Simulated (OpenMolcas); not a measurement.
# Si: a chain of runs

We compute a series of 9 runs (ROHF/def2-SVP, CASSCF(4,4)/def2-SVP, CASPT2(4,4)/def2-SVP, CASPT2[IPEA 0](4,4)/def2-SVP, SC-NEVPT2(4,4)/def2-SVP, PC-NEVPT2(4,4)/def2-SVP, MC-PDFT[tPBE](4,4)/def2-SVP, MC-PDFT[ftPBE](4,4)/def2-SVP, and more) of Si. 

The results are computed with OpenMolcas 26.06.

72 further runs of the same task are left out: 72 set aside as unsound or not needed.

## (1) A single-point energy at ROHF/def2-SVP (run 1)

Input file mol.xyz:

```xyz
1

Si     0.000000     0.000000     0.000000
```

Input file step1.input:

```
>>> EXPORT MOLCAS_PRINT=2
&GATEWAY
BasLib = $CurrDir
Coord = mol.xyz
Basis = def2-SVP
Group = NoSym
&SEWARD
&SCF
UHF
Spin = 3
PrOrbitals = 1 2
&RASSCF
FileOrb = $Project.UnaOrb
Spin = 3
Nactel = 2 0 0
Inactive = 6
Ras2 = 2
OutOrbitals = Canonical
OrbListing = Few
```

The basis set def2-SVP is read from a file made from the Basis Set Exchange's data (not shown).

Command:

```sh
$ export MOLCAS_MEM=1860
$ pymolcas step1.input > step1.log
```

What it wrote:

```text
--- Start Module: gateway ---
[...]
--- Stop Module: gateway /rc=_RC_ALL_IS_WELL_ ---
[...]
      Basis functions           18
[...]
--- Start Module: scf ---
[...]
       Convergence after  19 Iterations
[...]
::    Total SCF energy                               -288.7531284762
[...]
      Total spin, S                                     1.0029663277
[...]
--- Stop Module: scf /rc=_RC_ALL_IS_WELL_ ---
--- Start Module: rasscf ---
[...]
      Number of active orbitals                  2
[...]
      Spin quantum number                      1.0
[...]
      Active orbitals                            2
[...]
      Number of CSFs                             1
[...]
      Number of root(s) required                 1
[...]
      Convergence after  7 iterations
[...]
      printout of CI-coefficients larger than  0.05 for root  1
      energy=    -288.749819
      conf/sym  11     Coeff  Weight
             1  uu   1.00000 1.00000
      Natural orbitals and occupation numbers for root  1
      sym 1:   1.000000   1.000000
      ************************************************************************************************************************
      *                                                    Final results                                                     *
[...]
::    RASSCF root number  1 Total energy:   -288.74981915
[...]
      Total electronic charge=   14.000000
      Total            charge=   -0.000000
[...]
      Dipole Moment (debye):
      Origin of the operator (angstrom)=    0.0000    0.0000    0.0000
                   X=  4.3230E-16               Y=  7.4237E-16               Z=  4.7805E-16           Total=  9.8312E-16
      Quadrupole Moment (debye*angstrom):
[...]
--- Stop Module: rasscf /rc=_RC_ALL_IS_WELL_ ---
[...]
```

Wall time 1.8 s (1 thread of Intel Xeon 6975P-C (Granite Rapids), shared host); peak memory 0.37 GiB.

## (2) The Si atom: a single-point energy at CASSCF(4,4)/def2-SVP (run 2)

mol.xyz is that of step 1.

Input file step2.input:

```
* Si CASSCF
&GATEWAY
BasLib = $CurrDir
Coord = mol.xyz
Basis = def2-SVP
Group = NoSym
&SEWARD
&RASSCF
FileOrb = $CurrDir/step1.RasOrb
Spin = 3
Nactel = 4 0 0
Inactive = 5
Ras2 = 4
OrbListing = Few
OrbAppear = Compact
```

The basis set def2-SVP is read from a file made from the Basis Set Exchange's data (not shown).

Command:

```sh
$ export MOLCAS_MEM=1860
$ pymolcas step2.input > step2.log
```

What it wrote:

```text
--- Start Module: gateway ---
[...]
--- Stop Module: gateway /rc=_RC_ALL_IS_WELL_ ---
--- Start Module: seward ---
[...]
      Basis functions           18
--- Stop Module: seward /rc=_RC_ALL_IS_WELL_ ---
--- Start Module: rasscf ---
[...]
      Number of active orbitals                  4
[...]
      Spin quantum number                      1.0
[...]
      Active orbitals                            4
[...]
      Number of CSFs                            15
[...]
      Number of root(s) required                 1
[...]
      Convergence after  8 iterations
[...]
      printout of CI-coefficients larger than  0.05 for root  1
      energy=    -288.762931
      conf/sym  1111     Coeff  Weight
             1  2uu0  -0.99000 0.98010
            15  0uu2   0.14108 0.01990
      Natural orbitals and occupation numbers for root  1
      sym 1:   1.960195   1.000000   1.000000   0.039805
      ************************************************************************************************************************
      *                                                    Final results                                                     *
[...]
::    RASSCF root number  1 Total energy:   -288.76293124
[...]
      Total electronic charge=   14.000000
      Total            charge=   -0.000000
[...]
      Dipole Moment (debye):
      Origin of the operator (angstrom)=    0.0000    0.0000    0.0000
                   X=  4.3370E-16               Y=  7.5099E-16               Z=  4.5000E-16           Total=  9.7703E-16
      Quadrupole Moment (debye*angstrom):
[...]
--- Stop Module: rasscf /rc=_RC_ALL_IS_WELL_ ---
[...]
```

It took 1.3 s on 1 thread of Intel Xeon 6975P-C (Granite Rapids), shared host; peak memory 0.37 GiB.

## (3) The Si atom: a single-point energy at CASPT2(4,4)/def2-SVP (run 3)

mol.xyz is that of step 2.

Input file step3.inp:

```
* Si CASPT2

&GATEWAY
  BasLib = $CurrDir
  Coord = mol.xyz
  Basis = def2-SVP
  Group = NoSym

&SEWARD

&RASSCF
  FileOrb = $CurrDir/step2.RasOrb
  Spin = 3
  Nactel = 4 0 0
  Inactive = 5
  Ras2 = 4
  OrbListing = Few
  OrbAppear = Compact

&CASPT2
  IPEA = 0.25
  Imaginary = 0.1
  Frozen = 5
```

The basis set def2-SVP is read from a file made from the Basis Set Exchange's data (not shown).

Run the same way, it converges to -288.79960 Eh (log not shown).

Runs 4 to 8 aren't shown in full; the table further down has their settings and results.

## (4) The Si atom: a single-point energy at MRCI(4,4)/def2-SVP (run 9)

mol.xyz is that of step 3.

Input file step9.input:

```
* Si MRCI

&GATEWAY
 BasLib=$CurrDir
 Coord=mol.xyz
 Basis=def2-SVP
 Group=NoSym

&SEWARD

&RASSCF
 FileOrb=$CurrDir/step2.RasOrb
 Spin=3
 Nactel=4 0 0
 Inactive=5
 Ras2=4
 OrbListing=Few
 OrbAppear=Compact

&MOTRA
 LumOrb
 Frozen=5

&GUGA
 Electrons=4
 Spin=3
 Inactive=0
 Active=4
 CIAll=1

&MRCI
 SDCI
```

The basis set def2-SVP is read from a file made from the Basis Set Exchange's data (not shown).

Run the same way, it converges to -288.81516 Eh (log not shown).

## (5) Overview of the runs

```tsv
run	level	active rule	inactive	energy (Eh)	dipole moment (D) of the reference	wall time
1	ROHF/def2-SVP	–	–	-288.749819	0.00	1.8 s
2	CASSCF(4,4)/def2-SVP	full valence	5	-288.762931	0.00	1.3 s
3	CASPT2(4,4)/def2-SVP	full valence	5	-288.799603	0.00	1.2 s
4	CASPT2[IPEA 0](4,4)/def2-SVP	full valence	5	-288.806299	0.00	1.1 s
5	SC-NEVPT2(4,4)/def2-SVP	full valence	5	-288.802254	0.00	1.2 s
6	PC-NEVPT2(4,4)/def2-SVP	full valence	5	-288.802372	0.00	1.2 s
7	MC-PDFT[tPBE](4,4)/def2-SVP	full valence	5	-289.118385	0.00	1.3 s
8	MC-PDFT[ftPBE](4,4)/def2-SVP	full valence	5	-289.183402	0.00	1.4 s
9	MRCI(4,4)/def2-SVP	full valence	5	-288.815157	0.00	1.6 s
```

## (6) Outcome

```
                                      quantity          value
                  Si atom, run 9: total energy  -288.81516 Eh
Si atom, run 9: dipole moment (CASSCF density)         0.00 D
```

Below the ROHF energy at the same shape and in the same basis (def2-SVP): CASSCF(4,4) -13.1 mEh; CASPT2(4,4) -49.8 mEh; CASPT2[IPEA 0](4,4) -56.5 mEh; SC-NEVPT2(4,4) -52.4 mEh; PC-NEVPT2(4,4) -52.6 mEh; MRCI(4,4) -65.3 mEh. Active-space methods hold only the correlation inside their space unless a perturbation or CI step follows. All runs together took 12 s, the longest 1.8 s.
